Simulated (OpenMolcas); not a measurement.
**One shape, several levels: doublet CH3In+**

Wanted: a comparison of 6 runs (UHF/STO-3G, UHF/3-21G, U-r2SCAN/def2-SVPD, UBHLYP/def2-SVPD, UM06-L/def2-SVPD, UPBE/def2-SVPD) of doublet CH3In+. 

The results are computed with OpenMolcas 26.06.

### 1 The system as given

CH3In+: 5 atoms, total charge +1, spin state doublet. As SMILES of the parent species, `C[In]`. The coordinates come from a PBE0-D4/def2-TZVP relaxation. That shape belongs to the parent species and isn't relaxed for this state.

Bond lengths: C1–In2 2.238 Å, C1–H3 1.096 Å, C1–H4 1.096 Å, C1–H5 1.096 Å. Angles: In2–C1–H3 111.3°, In2–C1–H4 111.3°, In2–C1–H5 111.3°, H3–C1–H4 107.6°, H3–C1–H5 107.6°, H4–C1–H5 107.6°.

### 2 A single-point energy at UHF/STO-3G (run 1)

Input file geom.xyz:

```xyz
5

C     -0.182770     0.073150    -0.070580
In     1.772750    -0.709460     0.684610
H     -0.972960    -0.040920     0.680150
H     -0.502560    -0.460530    -0.972760
H     -0.114460     1.137770    -0.321410
```

Input file job.input:

```
* CH3In Hartree-Fock
&gateway
baslib=$CurrDir
coord=geom.xyz
basis=STO-3G
group=NoSym
&seward
&scf
uhf
charge=1
spin=2
thresholds=1e-10 1e-07 1e-07 1e-05
prorbitals=0
```

The basis set STO-3G is read from a file made from the Basis Set Exchange's data (not shown).

Run with:

```
$ export MOLCAS_MEM=1860
$ pymolcas job.input > job.log
```

Output:

```text
--- Start Module: gateway ---
[...]
--- Stop Module: gateway /rc=_RC_ALL_IS_WELL_ ---
--- Start Module: seward ---
[...]
      Basis functions           35
--- Stop Module: seward /rc=_RC_ALL_IS_WELL_ ---
--- Start Module: scf ---
[...]
       Convergence after  21 Iterations
[...]
::    Total SCF energy                              -5721.8533830756
[...]
      Total spin, S                                     0.5172994202
[...]
      Total electronic charge=   57.000000
      Total            charge=    1.000000
[...]
      Dipole Moment (debye):
      Origin of the operator (angstrom)=    1.5386   -0.6157    0.5942
                   X=  1.0198E+00               Y= -4.0814E-01               Z=  3.9384E-01           Total=  1.1669E+00
      Center of Charge (angstrom)
[...]
--- Stop Module: scf /rc=_RC_ALL_IS_WELL_ ---
[...]
```

Run time: 2.2 s. Hardware: 1 thread of Arm Neoverse V1, shared host; peak memory 0.37 GiB.

### 3 The energy at UHF/3-21G (run 2)

Input file run.inp:

```
* CH3In Hartree-Fock
>>> EXPORT MOLCAS_PRINT=2
&GATEWAY
BasLib=$CurrDir
Coord
5
angstrom
C       -0.182770       0.073150      -0.070580
In       1.772750      -0.709460       0.684610
H       -0.972960      -0.040920       0.680150
H       -0.502560      -0.460530      -0.972760
H       -0.114460       1.137770      -0.321410
Basis=3-21G
Group=NoSym
&SEWARD
&SCF
UHF
Charge=1
Spin=2
Thresholds=1e-10 1e-07 1e-07 1e-05
PrOrbitals=1 2
```

The basis set 3-21G is read from a file made from the Basis Set Exchange's data (not shown).

Run with:

```
$ export MOLCAS_MEM=1860
$ pymolcas run.inp > run.log
```

Output:

```text
--- Start Module: gateway ---
[...]
--- Stop Module: gateway /rc=_RC_ALL_IS_WELL_ ---
--- Start Module: seward ---
[...]
      Basis functions           46
--- Stop Module: seward /rc=_RC_ALL_IS_WELL_ ---
--- Start Module: scf ---
[...]
       Convergence after  20 Iterations
[...]
::    Total SCF energy                              -5753.8909199052
[...]
      Total spin, S                                     0.5247171734
[...]
      Total electronic charge=   57.000000
      Total            charge=    1.000000
[...]
      Dipole Moment (debye):
      Origin of the operator (angstrom)=    1.5386   -0.6157    0.5942
                   X= -3.7040E-01               Y=  1.4823E-01               Z= -1.4305E-01           Total=  4.2383E-01
      Center of Charge (angstrom)
[...]
--- Stop Module: scf /rc=_RC_ALL_IS_WELL_ ---
[...]
```

Run time: 2.6 s. Hardware: 1 thread of Arm Neoverse V1, shared host; peak memory 0.38 GiB.

Run 3 isn't shown in full; the table further down has it.

### 4 The energy at UBHLYP/def2-SVPD (core potential) (run 4)

Input file calc.input:

```
&GATEWAY
  BasLib=$CurrDir
  Coord
  5
  angstrom
  C       -0.182770       0.073150      -0.070580
  In       1.772750      -0.709460       0.684610
  H       -0.972960      -0.040920       0.680150
  H       -0.502560      -0.460530      -0.972760
  H       -0.114460       1.137770      -0.321410
  Basis=def2-SVPD
  Group=NoSym

&SEWARD
  GridInput
  Grid=UltraFine
  End of Grid

&SCF
  UHF
  Charge=1
  Spin=2
  KSDFT=HYB_GGA_XC_BHANDHLYP
  Thresholds=1e-10 1e-07 1e-07 1e-05
  PrOrbitals=1 2
```

The basis set def2-SVPD is read from a file made from the Basis Set Exchange's data (not shown).

Run with:

```
$ export MOLCAS_MEM=1860
$ pymolcas calc.input > calc.log
```

Output:

```text
--- Start Module: gateway ---
[...]
--- Stop Module: gateway /rc=_RC_ALL_IS_WELL_ ---
--- Start Module: seward ---
[...]
      Basis functions           76
--- Stop Module: seward /rc=_RC_ALL_IS_WELL_ ---
[...]
--- Start Module: scf ---
[...]
       Convergence after  18 Iterations
[...]
::    Total KS-DFT energy                            -229.6270852905
[...]
      Total spin, S                                     0.5084302793
[...]
      Total electronic charge=   29.000000
      Total            charge=    1.000000
[...]
      Dipole Moment (debye):
      Origin of the operator (angstrom)=    1.5386   -0.6157    0.5942
                   X= -1.0271E+00               Y=  4.1105E-01               Z= -3.9665E-01           Total=  1.1753E+00
      Center of Charge (angstrom)
[...]
--- Stop Module: scf /rc=_RC_ALL_IS_WELL_ ---
[...]
```

It took 33 s on 1 thread of Arm Neoverse V1, shared host; peak memory 0.43 GiB.

Run 5 isn't shown in full; the table further down has it.

### 5 The energy at UPBE/def2-SVPD (core potential) (run 6)

Input file job.inp:

```
* CH3In Kohn-Sham DFT
>>> EXPORT MOLCAS_PRINT=2

&gateway
  baslib=$CurrDir
  coord
  5
  angstrom
  C       -0.182770       0.073150      -0.070580
  In       1.772750      -0.709460       0.684610
  H       -0.972960      -0.040920       0.680150
  H       -0.502560      -0.460530      -0.972760
  H       -0.114460       1.137770      -0.321410
  basis=def2-SVPD
  group=NoSym

&seward
  gridinput
  Grid=UltraFine
  End of Grid

&scf
  uhf
  charge=1
  spin=2
  ksdft=PBE
  thresholds=1e-10 1e-07 1e-07 1e-05
  prorbitals=1
```

The basis set def2-SVPD is read from a file made from the Basis Set Exchange's data (not shown).

Run with:

```
$ export MOLCAS_MEM=1860
$ pymolcas job.inp > job.log
```

Output:

```text
--- Start Module: gateway ---
[...]
--- Stop Module: gateway /rc=_RC_ALL_IS_WELL_ ---
--- Start Module: seward ---
[...]
      Basis functions           76
--- Stop Module: seward /rc=_RC_ALL_IS_WELL_ ---
[...]
--- Start Module: scf ---
[...]
       Convergence after  19 Iterations
[...]
::    Total KS-DFT energy                            -229.6708997914
[...]
      Total spin, S                                     0.5022035159
[...]
      Total electronic charge=   29.000000
      Total            charge=    1.000000
[...]
      Dipole Moment (debye):
      Origin of the operator (angstrom)=    1.5386   -0.6157    0.5942
                   X= -1.1458E+00               Y=  4.5854E-01               Z= -4.4248E-01           Total=  1.3110E+00
      Center of Charge (angstrom)
[...]
--- Stop Module: scf /rc=_RC_ALL_IS_WELL_ ---
[...]
```

Run time: 36 s. Hardware: 1 thread of Arm Neoverse V1, shared host; peak memory 0.43 GiB.

### 6 All runs side by side

```
run                                level  integration grid   energy (Eh)  HOMO energy (eV)  LUMO energy (eV)   ⟨S²⟩  wall time
  1                           UHF/STO-3G                 –  -5721.853383            -13.03             -2.95  0.785      2.2 s
  2                            UHF/3-21G                 –  -5753.890920            -14.88             -5.64  0.800      2.6 s
  3  U-r2SCAN/def2-SVPD (core potential)         UltraFine   -229.768935            -12.17            -10.07  0.763       52 s
  4    UBHLYP/def2-SVPD (core potential)         UltraFine   -229.627085            -13.71             -8.60  0.767       33 s
  5    UM06-L/def2-SVPD (core potential)         UltraFine   -229.867452            -11.75            -10.30  0.757       55 s
  6      UPBE/def2-SVPD (core potential)         UltraFine   -229.670900            -11.78            -10.54  0.754       36 s
```

### 7 What came out

| quantity | value |
| --- | --- |
| run 6: total energy | -229.67090 Eh |
| run 6: HOMO energy (highest over α and β) | -11.78 eV |
| run 6: LUMO energy (lowest over α and β) | -10.54 eV |
| run 6: ⟨S²⟩ | 0.754 |

Totals of different functionals can't be ranked against each other. Some runs of one species differ in core potentials or relativity; totals across that change don't compare. In run 1 the basis is minimal, so the values are rough. In runs 1, 2 relativity is left out where basis or elements ask for it. All runs together took 3 min, the longest 55 s.
